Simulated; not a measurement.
**CaCuH2: what a guessed cell relaxes into**

Aim: relax a trial structure of CaCuH2 and see where it ends.

Computed with an electronic-structure code (DFT PBE, scalar-relativistic, plane waves, PAW, unless a step's input says otherwise).

### 1 Starting point

It takes space group R-3m (No. 166, trigonal). Conventional cell: a = 4.727 Å, b = 4.727 Å, c = 7.362 Å, α = 90.00°, β = 90.00°, γ = 120.00°. Around Ca (site symmetry -3m) lie 2 H at 1.85 Å. Cu (site symmetry -3m) is surrounded by 2 H at 1.83 Å. H (site symmetry 3m) is surrounded by 1 Cu at 1.83 Å and 1 Ca at 1.85 Å.

Structure file:

```
CELL_PARAMETERS angstrom
2.36368 1.36467 2.45401
-2.36368 1.36467 2.45401
0.00000 -2.72934 2.45401
ATOMIC_POSITIONS crystal
Ca 0.50000 0.50000 0.50000
Cu 0.00000 0.00000 0.00000
H 0.75143 0.75143 0.75143
H 0.24857 0.24857 0.24857
```

A structure generator made this guess: random cell by space group and Wyckoff sites (R-3m, No. 166). The dimensions are guesses.

### 2 The guess as it stands, on a coarse mesh

Input file input.yaml:

```yaml
crystal:
  lattice:
    - [2.36367537, 1.36466861, 2.45401419]
    - [-2.36367537, 1.36466861, 2.45401419]
    - [0.0, -2.72933723, 2.45401419]
  atoms:
    - { symbol: Ca, position: [0.5, 0.5, 0.5] }
    - { symbol: Cu, position: [0.0, 0.0, 0.0] }
    - { symbol: H, position: [0.75142644, 0.75142644, 0.75142644] }
    - { symbol: H, position: [0.24857356, 0.24857356, 0.24857356] }
basis:
  ecutwfc: 420
kpoints:
  mp_grid: { grid: [6, 6, 6] }
hamiltonian:
  xc: pbe
scf:
  occupations: { method: gaussian, width: 0.1 }
  lower_state_search: "off"
output:
  forces: true
  stress: true
  eigenvalues: true
```

Launch:

```sh
dft run input.yaml --threads 1 --pin off --max-ram 2048MiB --backend cpu --events-out ev --progress --plain --runs-dir out
```

The program printed, cut to the lines that bear on the results:

```text
[...]
SCF converged after 6 iterations
Free energy (F): -8472.722562 eV
[...]
E sigma→0 (E₀):  -8472.719634 eV
Entropy (-TS):   -0.005857 eV (-1.464 meV/atom)
Fermi energy:    9.639511 eV
[...]
--- Forces (eV/Å), atoms counted from 1 ---
  atom   1  Ca     0.00000000     0.00000000    -0.00000000
  atom   2  Cu    -0.00000000     0.00000000     0.00000000
  atom   3  H      0.00000000    -0.00000000     2.64347896
  atom   4  H      0.00000000     0.00000000    -2.64347896
[...]
--- Stress (GPa, compression-positive) ---
       -1.549138       0.000000       0.000000
        0.000000      -1.549138      -0.000000
        0.000000      -0.000000      25.553827
  P = ⅓ Tr σ = 7.4852 GPa (74.852 kbar)
--- Band table (eV; the first three rows and the last of 32) ---
  k-point 0: bands = ["-103.4821", "-60.8718", "-60.8718", "-60.8645", "-31.4368", "-12.5319", "-12.4556", "-12.4556", "0.9650", "5.9224", "5.9224", "6.2539", "6.2908", "6.2908", "7.1231", "11.0556", "11.0556", "11.4359", "14.0213", "14.0213"]
[...]
```

Run time: 4.2 s. Hardware: 1 thread of Intel Xeon 6975P-C (Granite Rapids), shared host; peak memory 0.38 GiB.

The probe gives pressure 7.5 GPa, largest force 2.64 eV/Å, gap on this mesh none (metal). A cheap, loose relaxation comes first.

[end of part 1 of 3]
